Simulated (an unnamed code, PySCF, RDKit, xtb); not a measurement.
# Isomers of C4H8FNO, a sample narrowed down, part 2 of 2

Which of a sample of isomers of C4H8FNO is the most stable in the gas at 298.15 K, and what are its properties? The sample is small against all isomers, and the most stable one of this formula need not be in it.

xtb, the unnamed code and PySCF; isolated molecules. Earlier steps stand in the parts before.

## Step 11: c597c at CCSD(T)/def2-SVP

input.yaml reads:

```yaml
crystal:
  periodic: [false, false, false]
  atoms:
    - symbol: C
      position_ang: [-1.348718, 1.088975, -0.040416]
    - symbol: C
      position_ang: [-0.147202, 0.816162, -0.927390]
    - symbol: C
      position_ang: [0.976768, 0.109125, -0.202950]
    - symbol: C
      position_ang: [2.115962, -0.250188, -1.151429]
    - symbol: F
      position_ang: [1.443906, 0.898159, 0.839046]
    - symbol: N
      position_ang: [3.321712, 0.235514, -0.789997]
    - symbol: O
      position_ang: [1.903333, -0.921838, -2.139607]
    - symbol: H
      position_ang: [-1.786327, 0.151691, 0.338751]
    - symbol: H
      position_ang: [-1.064551, 1.701175, 0.828208]
    - symbol: H
      position_ang: [-2.134255, 1.626136, -0.591453]
    - symbol: H
      position_ang: [-0.412297, 0.184278, -1.788777]
    - symbol: H
      position_ang: [0.254071, 1.757663, -1.339817]
    - symbol: H
      position_ang: [0.613786, -0.835949, 0.239542]
    - symbol: H
      position_ang: [4.125136, 0.028520, -1.367642]
    - symbol: H
      position_ang: [3.419373, 0.785723, 0.051290]
basis:
  gaussian:
    orbitals: def2-SVP
correlation:
  method: ccsd_t
  frozen_orbitals: {C: 1, H: 0, O: 1, "N": 1, F: 1}
```

Run with:

```console
$ dft run input.yaml --threads 4 --pin off --max-ram 7830MiB --events-out events.jsonl --progress --plain --runs-dir runs
```

The log of the run (excerpt; [...] marks lines left out):

```text
Warning: RAYON_NUM_THREADS=4 ignored (pool sized by the plan → 4); use --threads N
Functional definition: HF
  name "HF"
[...]
1401 factors; integrals over basis functions are off by at most 1.2e-3 eV
[...]
mean field -10465.84484652 eV, -384.6127041050 hartree, gradient 9.2e-6 eV, S^2 0.000000; 0 other end points of the search recorded, 0 dependent functions left out
7 core orbitals not correlated: weight in the atoms' cores, before any rotation towards them, 1.000 or more for the frozen orbitals, at most 0.000 for the correlated occupied ones
reference -10465.84484652 eV, -384.6127041050 hartree; 21, 21 occupied and 110, 110 virtual orbitals, 1401 factors
second order -29.45647334 eV of doubles, -0.00000000 eV of singles
cycle   1  -30.02284223 eV  change   -5.7e-1 eV  update   1.3e-1
[...]
cycle   9  -30.93408760 eV  change   -1.6e-5 eV  update   2.3e-5
perturbative correction -0.89805427 eV, -0.0330028858 hartree
Total energy: -10497.67698839 eV, -385.7825137424 hartree
```

Wall time 32 s (4 threads of Arm Neoverse V1, shared host); peak memory 1.2 GiB.

## Step 12: Free energies and the winner

Energies in kcal/mol from c670c; G adds the thermal terms to the CCSD(T)/def2-SVP + MP2/def2-TZVPP - MP2/def2-SVP energy. The columns left of the relaxed level are at the tight-binding geometries.

```csv
label,SMILES,spin,GFN2-xTB,HF/STO-3G,r2SCAN-D4/def2-SVP,PBE0-D3(BJ)/def2-SVP,HF/def2-SVP,MP2/def2-SVP,CCSD(T)/def2-SVP + MP2/def2-TZVPP - MP2/def2-SVP,G,share at equilibrium,T1
c670c,C[C@H](F)CC(N)=O,singlet,0.0,0.0,0.0,0.0,0.0,0.0,0.0,0.0,91.3 %,0.013
c597c,CC[C@H](F)C(N)=O,singlet,2.2,1.1,1.2,1.4,0.5,1.4,1.5,1.4,8.7 %,0.013
c157a,CNC(=O)[C@H](C)F,singlet,0.2,1.5,4.8,5.1,4.2,5.9,6.4,5.8,< 0.1 %,0.013
c054b,CNC(=O)CCF,singlet,1.2,3.2,9.5,8.3,7.7,9.4,9.7,9.4,< 0.1 %,0.013
```

Lowest found: c670c, `C[C@H](F)CC(N)=O`, a singlet. Bond lengths: C1–C2 1.509 Å, C2–C3 1.519 Å, C3–C4 1.523 Å, C2–F5 1.399 Å, C4–N6 1.357 Å, C4–O7 1.213 Å, C1–H8 1.100 Å, C1–H9 1.100 Å, C1–H10 1.099 Å, C2–H11 1.103 Å, C3–H12 1.098 Å, C3–H13 1.103 Å, N6–H14 1.011 Å, N6–H15 1.012 Å. Some angles: C1–C2–C3 114.8°, C1–C2–F5 108.5°, C3–C2–F5 108.8°, C2–C3–C4 116.1°, C3–C4–N6 114.8°, C3–C4–O7 122.0°, N6–C4–O7 123.2°, C1–C2–H11 110.0°, C3–C2–H11 108.5°, F5–C2–H11 105.8°.

```xyz
15

C     0.7049    2.0658    1.8550
C    -0.0636    0.7725    1.7328
C    -1.1414    0.7696    0.6620
C    -0.6965    1.1714   -0.7384
F     0.8418   -0.2591    1.4631
N     0.4156    0.5351   -1.1863
O    -1.3126    1.9795   -1.4015
H     0.0262    2.8891    2.1207
H     1.1981    2.3172    0.9045
H     1.4733    1.9799    2.6361
H    -0.5301    0.5171    2.6994
H    -1.9445    1.4639    0.9435
H    -1.5811   -0.2406    0.6144
H     0.7673    0.7757   -2.1035
H     0.9391   -0.0848   -0.5822
```

## Step 13: Density, orbitals and dipole (PBE0/def2-SVPD)

input.yaml reads:

```yaml
crystal:
  periodic: [false, false, false]
  atoms:
    - {symbol: C, position_ang: [0.704871, 2.065765, 1.854976]}
    - {symbol: C, position_ang: [-0.063560, 0.772535, 1.732770]}
    - {symbol: C, position_ang: [-1.141447, 0.769554, 0.661970]}
    - {symbol: C, position_ang: [-0.696453, 1.171426, -0.738359]}
    - {symbol: F, position_ang: [0.841792, -0.259064, 1.463098]}
    - {symbol: N, position_ang: [0.415613, 0.535078, -1.186335]}
    - {symbol: O, position_ang: [-1.312592, 1.979540, -1.401503]}
    - {symbol: H, position_ang: [0.026173, 2.889124, 2.120677]}
    - {symbol: H, position_ang: [1.198063, 2.317163, 0.904483]}
    - {symbol: H, position_ang: [1.473283, 1.979871, 2.636083]}
    - {symbol: H, position_ang: [-0.530106, 0.517061, 2.699431]}
    - {symbol: H, position_ang: [-1.944511, 1.463928, 0.943496]}
    - {symbol: H, position_ang: [-1.581075, -0.240640, 0.614443]}
    - {symbol: H, position_ang: [0.767322, 0.775681, -2.103512]}
    - {symbol: H, position_ang: [0.939061, -0.084830, -0.582219]}
basis:
  gaussian: {orbitals: def2-SVPD}
hamiltonian: {xc: pbe0}
output: {forces: true, orbitals: {seedname: orbitals}}
```

Run with:

```console
$ dft run input.yaml --threads 4 --pin off --max-ram 7830MiB --events-out events.jsonl --progress --plain --runs-dir runs
```

The log of the run (excerpt; [...] marks lines left out):

```text
Warning: RAYON_NUM_THREADS=4 ignored (pool sized by the plan → 4); use --threads N
[... 2 set-up lines as earlier in the session ...]
[...]
1733 factors; their error is unknown
[...]
mean field -10514.65914423 eV, -386.4065964584 hartree, gradient 5.3e-5 eV, S^2 0.000000; 0 other end points of the search recorded, 0 dependent functions left out
[...]
reference -10514.65918287 eV, -386.4065978785 hartree; 28, 28 occupied and 182, 182 virtual orbitals, 1733 factors
[...]
Atom 10 at    -0.530106     0.517061     2.699431 Å, force     0.049070    -0.018356    -0.067505 eV/Å
Atom 11 at    -1.944511     1.463928     0.943496 Å, force     0.035435    -0.029290     0.019828 eV/Å
Atom 12 at    -1.581075    -0.240640     0.614443 Å, force     0.008068     0.047822    -0.010837 eV/Å
Atom 13 at     0.767322     0.775681    -2.103512 Å, force    -0.014472    -0.067575     0.095080 eV/Å
Atom 14 at     0.939061    -0.084830    -0.582219 Å, force    -0.009813     0.034547    -0.109761 eV/Å
Dipole moment:     0.311253    -0.220626     0.430417 e Å
```

Wall time 5.1 s (4 threads of Arm Neoverse V1, shared host); peak memory 0.66 GiB.

## Step 14: Electronic excitations (TD-PBE0/def2-SVPD)

An in-house driver calls PySCF's response routines at TD-PBE0/def2-SVPD; it has no typed input.

The log of the run:

```text
coarse grid: 12544 points
cycle   1  E = -386.1903918793  dE =  8.592e-01  |g| = 8.867e-01  |ddm| = 5.119e+00
cycle   2  E = -385.7066228993  dE =  4.838e-01  |g| = 1.791e+00  |ddm| = 3.419e+00
cycle   3  E = -386.3379364195  dE = -6.313e-01  |g| = 2.431e-01  |ddm| = 2.682e+00
cycle   4  E = -386.3493250870  dE = -1.139e-02  |g| = 7.958e-02  |ddm| = 3.826e-01
cycle   5  E = -386.3504066012  dE = -1.082e-03  |g| = 2.344e-02  |ddm| = 1.103e-01
cycle   6  E = -386.3505238254  dE = -1.172e-04  |g| = 4.715e-03  |ddm| = 3.188e-02
cycle   7  E = -386.3505283108  dE = -4.485e-06  |g| = 9.840e-04  |ddm| = 7.384e-03
final grid: 121616 points
cycle   8  E = -386.4065918119  dE = -3.166e-05  |g| = 1.297e-02  |ddm| = 1.382e-01
cycle   9  E = -386.4065053060  dE =  8.651e-05  |g| = 2.465e-02  |ddm| = 4.329e-02
cycle  10  E = -386.4066254370  dE = -1.201e-04  |g| = 2.359e-03  |ddm| = 2.806e-02
cycle  11  E = -386.4066266186  dE = -1.182e-06  |g| = 3.598e-04  |ddm| = 2.913e-03
cycle  12  E = -386.4066266372  dE = -1.859e-08  |g| = 1.653e-04  |ddm| = 6.545e-04
cycle  13  E = -386.4066266415  dE = -4.368e-09  |g| = 3.483e-05  |ddm| = 2.043e-04
cycle  14  E = -386.4066266418  dE = -2.524e-10  |g| = 7.036e-06  |ddm| = 7.933e-05
converged SCF energy = -386.4066266418

Static polarisability (au): isotropic 61.484, principal 54.790 62.908 66.755

Singlet excitations
state   eV       nm        f      main configurations
  1   5.6116    220.9   0.00088   H->L 0.74, H->L+1 0.20
  2   6.9666    178.0   0.00842   H->L+1 0.71, H->L 0.18
  3   7.2684    170.6   0.06080   H-1->L 0.74
  4   7.4742    165.9   0.04728   H-1->L+1 0.60, H->L+2 0.23, H-1->L+2 0.09
  5   7.7422    160.1   0.10123   H->L+2 0.61, H-1->L+1 0.13, H-1->L 0.11
  6   7.9805    155.4   0.00304   H->L+3 0.87
  7   8.0539    153.9   0.00545   H-1->L+2 0.64, H->L+4 0.14, H-1->L+1 0.10
  8   8.1371    152.4   0.03636   H->L+4 0.68, H-1->L+2 0.10

Triplet excitations (Tamm-Dancoff, eV): 5.1007 5.4923 6.8880
```

The roots found:

```csv
excited state,energy (eV),strength
1,5.612,0.0009
2,6.967,0.0084
3,7.268,0.0608
4,7.474,0.0473
5,7.742,0.1012
6,7.981,0.0030
7,8.054,0.0054
8,8.137,0.0364
```

## Step 15: NMR shieldings (GIAO PBE0/pcSseg-1)

An in-house driver calls PySCF's response routines at GIAO PBE0/pcSseg-1; it has no typed input.

The log of the run:

```text
coarse grid: 12544 points
cycle   1  E = -386.4004387997  dE =  9.235e-01  |g| = 9.331e-01  |ddm| = 3.273e+00
cycle   2  E = -385.9295943239  dE =  4.708e-01  |g| = 1.818e+00  |ddm| = 2.545e+00
cycle   3  E = -386.5533464734  dE = -6.238e-01  |g| = 2.633e-01  |ddm| = 1.989e+00
cycle   4  E = -386.5664765097  dE = -1.313e-02  |g| = 7.925e-02  |ddm| = 2.240e-01
cycle   5  E = -386.5674474907  dE = -9.710e-04  |g| = 2.425e-02  |ddm| = 5.733e-02
cycle   6  E = -386.5675694153  dE = -1.219e-04  |g| = 5.269e-03  |ddm| = 2.092e-02
cycle   7  E = -386.5675748212  dE = -5.406e-06  |g| = 1.054e-03  |ddm| = 4.553e-03
final grid: 121616 points
cycle   8  E = -386.6242227012  dE = -2.576e-05  |g| = 1.378e-02  |ddm| = 2.930e-02
cycle   9  E = -386.6241281612  dE =  9.454e-05  |g| = 2.632e-02  |ddm| = 2.755e-02
cycle  10  E = -386.6242591931  dE = -1.310e-04  |g| = 2.376e-03  |ddm| = 1.972e-02
cycle  11  E = -386.6242603573  dE = -1.164e-06  |g| = 3.423e-04  |ddm| = 1.880e-03
cycle  12  E = -386.6242603716  dE = -1.431e-08  |g| = 1.730e-04  |ddm| = 3.183e-04
cycle  13  E = -386.6242603759  dE = -4.291e-09  |g| = 2.984e-05  |ddm| = 1.122e-04
cycle  14  E = -386.6242603760  dE = -1.677e-10  |g| = 6.590e-06  |ddm| = 3.480e-05
converged SCF energy = -386.6242603760

GIAO shielding tensors (ppm)
atom      isotropic    diamagn.    paramagn.     s11        s22        s33       span
  0 C      164.607     247.668     -83.061    147.428    162.224    184.170     36.742
  1 C       94.776     239.712    -144.935     56.072     75.916    152.341     96.268
  2 C      139.854     251.013    -111.159    120.360    144.109    155.092     34.732
  3 C       15.467     244.792    -229.325    -78.596     28.165     96.832    175.428
  4 F      379.964     479.033     -99.069    332.240    386.791    420.860     88.620
  5 N      147.602     325.482    -177.880     51.803    154.882    236.120    184.317
  6 O     -113.511     397.581    -511.092   -413.965   -210.486    283.917    697.882
  7 H       30.294      27.001       3.293     26.097     28.089     36.697     10.600
  8 H       29.527      29.151       0.376     25.359     30.013     33.208      7.849
  9 H       29.682      26.877       2.804     25.808     27.212     36.025     10.216
 10 H       26.503      28.493      -1.990     24.135     25.368     30.006      5.871
 11 H       29.417      30.506      -1.089     26.034     28.319     33.898      7.864
 12 H       28.442      30.785      -2.343     25.875     26.923     32.529      6.654
 13 H       26.888      31.506      -4.619     22.240     23.325     35.098     12.858
 14 H       25.598      34.405      -8.807     19.219     28.019     29.556     10.337
```

Isotropic shieldings (absolute, not shifts):

```csv
atoms,shielding (ppm)
C1,164.6
C2,94.8
C3,139.9
C4,15.5
F5,380.0
N6,147.6
O7,-113.5
H8,30.29
H9,29.53
H10,29.68
H11,26.50
H12,29.42
H13,28.44
H14,26.89
H15,25.60
```

## Step 16: The cation at the same geometry (PBE0/def2-SVPD)

input.yaml reads:

```yaml
crystal:
  periodic: [false, false, false]
  atoms:
    - symbol: C
      position_ang: [0.704871, 2.065765, 1.854976]
    - symbol: C
      position_ang: [-0.063560, 0.772535, 1.732770]
    - symbol: C
      position_ang: [-1.141447, 0.769554, 0.661970]
    - symbol: C
      position_ang: [-0.696453, 1.171426, -0.738359]
    - symbol: F
      position_ang: [0.841792, -0.259064, 1.463098]
    - symbol: N
      position_ang: [0.415613, 0.535078, -1.186335]
    - symbol: O
      position_ang: [-1.312592, 1.979540, -1.401503]
    - symbol: H
      position_ang: [0.026173, 2.889124, 2.120677]
    - symbol: H
      position_ang: [1.198063, 2.317163, 0.904483]
    - symbol: H
      position_ang: [1.473283, 1.979871, 2.636083]
    - symbol: H
      position_ang: [-0.530106, 0.517061, 2.699431]
    - symbol: H
      position_ang: [-1.944511, 1.463928, 0.943496]
    - symbol: H
      position_ang: [-1.581075, -0.240640, 0.614443]
    - symbol: H
      position_ang: [0.767322, 0.775681, -2.103512]
    - symbol: H
      position_ang: [0.939061, -0.084830, -0.582219]
basis:
  gaussian:
    orbitals: def2-SVPD
total_charge: 1
magnetization:
  spin_polarized: true
  initial_magnetization: 1
hamiltonian:
  xc: {name: PBE0}
```

Run with:

```console
$ dft run input.yaml --threads 4 --pin off --max-ram 7830MiB --events-out events.jsonl --progress --plain --runs-dir runs
```

The log of the run (excerpt; [...] marks lines left out):

```text
Warning: RAYON_NUM_THREADS=4 ignored (pool sized by the plan → 4); use --threads N
[... 2 set-up lines as earlier in the session ...]
[...]
1733 factors; their error is unknown
[...]
mean field -10505.04072798 eV, -386.0531261808 hartree, gradient 1.8e-5 eV, S^2 0.755776; 2 other end points of the search recorded, 0 dependent functions left out
reference -10505.04076774 eV, -386.0531276422 hartree; 28, 27 occupied and 182, 183 virtual orbitals, 1733 factors
Total energy: -10505.04076774 eV, -386.0531276422 hartree
```

Wall time 12 s (4 threads of Arm Neoverse V1, shared host); peak memory 0.86 GiB.

Difference from the parent: 9.62 eV.

## Step 17: The anion at the same geometry (PBE0/def2-SVPD)

input.yaml, as its differences from that of step 16:

```diff
@@ -13,3 +13,3 @@
       position_ang: [0.841792, -0.259064, 1.463098]
-    - symbol: N
+    - symbol: "N"
       position_ang: [0.415613, 0.535078, -1.186335]
@@ -36,3 +36,3 @@
     orbitals: def2-SVPD
-total_charge: 1
+total_charge: -1
 magnetization:
@@ -42 +42,3 @@
   xc: {name: PBE0}
+scf:
+  lower_state_search: "off"
```

Run with:

```console
$ dft run input.yaml --threads 4 --pin off --max-ram 7830MiB --events-out events.jsonl --progress --plain --runs-dir runs
```

The log of the run (excerpt; [...] marks lines left out):

```text
Warning: RAYON_NUM_THREADS=4 ignored (pool sized by the plan → 4); use --threads N
[... 2 set-up lines as earlier in the session ...]
[...]
1733 factors; their error is unknown
[...]
mean field -10513.08706396 eV, -386.3488235743 hartree, gradient 5.4e-6 eV, S^2 0.750640; 0 other end points of the search recorded, 0 dependent functions left out
reference -10513.08710169 eV, -386.3488249608 hartree; 29, 28 occupied and 181, 182 virtual orbitals, 1733 factors
Total energy: -10513.08710169 eV, -386.3488249608 hartree
Checks for a lower state left out: stability, starts, cluster_reference, orbital_swaps, neighbouring_geometries, increment
```

Run time: 6.6 s. Hardware: 4 threads of Arm Neoverse V1, shared host; peak memory 0.76 GiB.

Parent less the species with the added electron: -1.57 eV. The extra electron isn't bound at this geometry, so the number measures the basis, not the molecule.

## Step 18: The triplet at the same geometry (PBE0/def2-SVPD)

input.yaml reads:

```yaml
crystal:
  periodic: [false, false, false]
  atoms:
    - {symbol: C, position_ang: [0.704871, 2.065765, 1.854976]}
    - {symbol: C, position_ang: [-0.063560, 0.772535, 1.732770]}
    - {symbol: C, position_ang: [-1.141447, 0.769554, 0.661970]}
    - {symbol: C, position_ang: [-0.696453, 1.171426, -0.738359]}
    - {symbol: F, position_ang: [0.841792, -0.259064, 1.463098]}
    - {symbol: N, position_ang: [0.415613, 0.535078, -1.186335]}
    - {symbol: O, position_ang: [-1.312592, 1.979540, -1.401503]}
    - {symbol: H, position_ang: [0.026173, 2.889124, 2.120677]}
    - {symbol: H, position_ang: [1.198063, 2.317163, 0.904483]}
    - {symbol: H, position_ang: [1.473283, 1.979871, 2.636083]}
    - {symbol: H, position_ang: [-0.530106, 0.517061, 2.699431]}
    - {symbol: H, position_ang: [-1.944511, 1.463928, 0.943496]}
    - {symbol: H, position_ang: [-1.581075, -0.240640, 0.614443]}
    - {symbol: H, position_ang: [0.767322, 0.775681, -2.103512]}
    - {symbol: H, position_ang: [0.939061, -0.084830, -0.582219]}
basis:
  gaussian:
    orbitals: def2-SVPD
magnetization:
  spin_polarized: true
  initial_magnetization: 2
hamiltonian:
  xc: {name: PBE0}
```

Run with:

```console
$ dft run input.yaml --threads 4 --pin off --max-ram 7830MiB --events-out events.jsonl --progress --plain --runs-dir runs
```

The log of the run (excerpt; [...] marks lines left out):

```text
Warning: RAYON_NUM_THREADS=4 ignored (pool sized by the plan → 4); use --threads N
[... 2 set-up lines as earlier in the session ...]
[...]
1733 factors; their error is unknown
[...]
mean field -10509.54911860 eV, -386.2188064802 hartree, gradient 1.4e-5 eV, S^2 2.006368; 2 other end points of the search recorded, 0 dependent functions left out
reference -10509.54915903 eV, -386.2188079662 hartree; 29, 27 occupied and 181, 183 virtual orbitals, 1733 factors
Total energy: -10509.54915903 eV, -386.2188079662 hartree
```

It took 19 s on 4 threads of Arm Neoverse V1, shared host; peak memory 1.2 GiB.

It lies 5.11 eV above the singlet.

## Step 19: Outcome

This closing draws on all 2 parts.

| quantity | value |
| --- | --- |
| lowest structure found | C[C@H](F)CC(N)=O, singlet |
| next finalist | CC[C@H](F)C(N)=O, singlet, 1.4 kcal/mol higher in G |
| share at equilibrium, among the finalists | 91.3 % |
| funnel | 24 starts, 20 minima at GFN2-xTB, 14 screening runs, 4 relaxed, 4 ranked |
| dipole moment (PBE0/def2-SVPD) | 2.76 D |
| HOMO energy (PBE0/def2-SVPD) | -7.44 eV |
| LUMO energy (PBE0/def2-SVPD) | 0.26 eV |
| HOMO–LUMO gap (PBE0/def2-SVPD) | 7.70 eV |
| lowest excitation (TD-PBE0/def2-SVPD) | 5.61 eV (f = 0.001) |
| strongest of the states computed, same level | 7.74 eV (f = 0.101) |
| lowest triplet excitation, same level, Tamm-Dancoff | 5.10 eV |
| vertical ionisation energy | 9.62 eV |
| vertical electron affinity | -1.57 eV (unbound: the value depends on the basis) |
| vertical triplet less singlet | +5.11 eV |

What this shows: The search ends on `C[C@H](F)CC(N)=O`. Its margin of 1.4 kcal/mol is inside the likely error of CCSD(T)/def2-SVP + MP2/def2-TZVPP - MP2/def2-SVP with harmonic terms (about 1.5 kcal/mol), so the order of the first two is not settled. GFN2-xTB, HF/STO-3G, r2SCAN-D4/def2-SVP, PBE0-D3(BJ)/def2-SVP, HF/def2-SVP and MP2/def2-SVP already put its bonding pattern lowest among the structures in one piece. 5 minima inside the window were never screened. Lowest found is not proven lowest: the search is finite, and each finalist counts with one conformer. Only 7 drawn patterns were tried, so whole families of isomers are missing, and the result ranks this sample alone.
